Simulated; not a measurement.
# HfZrC2: the cost of one run

Method: DFT PBE, scalar-relativistic, plane waves, PAW.

## Step 1: The starting structure

It takes space group P4_2/mmc (No. 131, tetragonal). Conventional cell: a = 4.386 Å, b = 4.386 Å, c = 8.772 Å, α = 90.00°, β = 90.00°, γ = 90.00°. Zr (site symmetry mmm) is surrounded by 4 C at 2.19 Å. Hf (site symmetry -4m2) is surrounded by 8 C at 3.10 Å. C (site symmetry mmm) has 2 Zr at 2.19 Å and 4 Hf at 3.10 Å in its first shell of neighbours. C (site symmetry -4m2) is surrounded by 2 Zr at 2.19 Å and 4 Hf at 3.10 Å.

Coordinates:

```cif
data_structure
_symmetry_space_group_name_H-M 'P 1'
_symmetry_Int_Tables_number 1
_cell_length_a 4.3862
_cell_length_b 4.3862
_cell_length_c 8.7723
_cell_angle_alpha 90.000
_cell_angle_beta 90.000
_cell_angle_gamma 90.000
_cell_volume 168.77
loop_
_atom_site_label
_atom_site_type_symbol
_atom_site_fract_x
_atom_site_fract_y
_atom_site_fract_z
_atom_site_occupancy
Zr1 Zr 0.00000 0.00000 0.00000 1
Zr2 Zr 0.00000 0.00000 0.50000 1
Hf1 Hf 0.50000 0.50000 0.25000 1
Hf2 Hf 0.50000 0.50000 0.75000 1
C1 C 0.50000 0.00000 0.00000 1
C2 C 0.00000 0.50000 0.50000 1
C3 C 0.00000 0.00000 0.25000 1
C4 C 0.00000 0.00000 0.75000 1
```

Recipe of the guess: ordered vacancies on the anion sites of perovskite (P4_2/mmc, No. 131). Its size is a rough estimate.

## Step 2: A first look at the guess

File input.yaml:

```yaml
crystal:
  lattice:
    - [4.3861673, 0.0, 0.0]
    - [0.0, 4.3861673, 0.0]
    - [0.0, 0.0, 8.7723346]
  atoms:
    - { symbol: Zr, position: [0.0, 0.0, 0.0] }
    - { symbol: Zr, position: [0.0, 0.0, 0.5] }
    - { symbol: Hf, position: [0.5, 0.5, 0.25] }
    - { symbol: Hf, position: [0.5, 0.5, 0.75] }
    - { symbol: C, position: [0.5, 0.0, 0.0] }
    - { symbol: C, position: [0.0, 0.5, 0.5] }
    - { symbol: C, position: [0.0, 0.0, 0.25] }
    - { symbol: C, position: [0.0, 0.0, 0.75] }
basis:
  ecutwfc: 420
kpoints:
  mp_grid: { grid: [4, 4, 2] }
hamiltonian:
  xc: pbe
scf:
  occupations: { method: gaussian, width: 0.1 }
  lower_state_search: "off"
output:
  forces: true
  stress: true
  eigenvalues: true
```

Run with:

```console
> dft run input.yaml --threads 1 --pin off --max-ram 2560MiB --backend cpu --events-out ev --progress --plain --runs-dir out
```

What time and memory should one allow on 1 thread of Intel Xeon at 2.70GHz, shared host?

About 8.8 s, with a peak of 0.48 GiB.
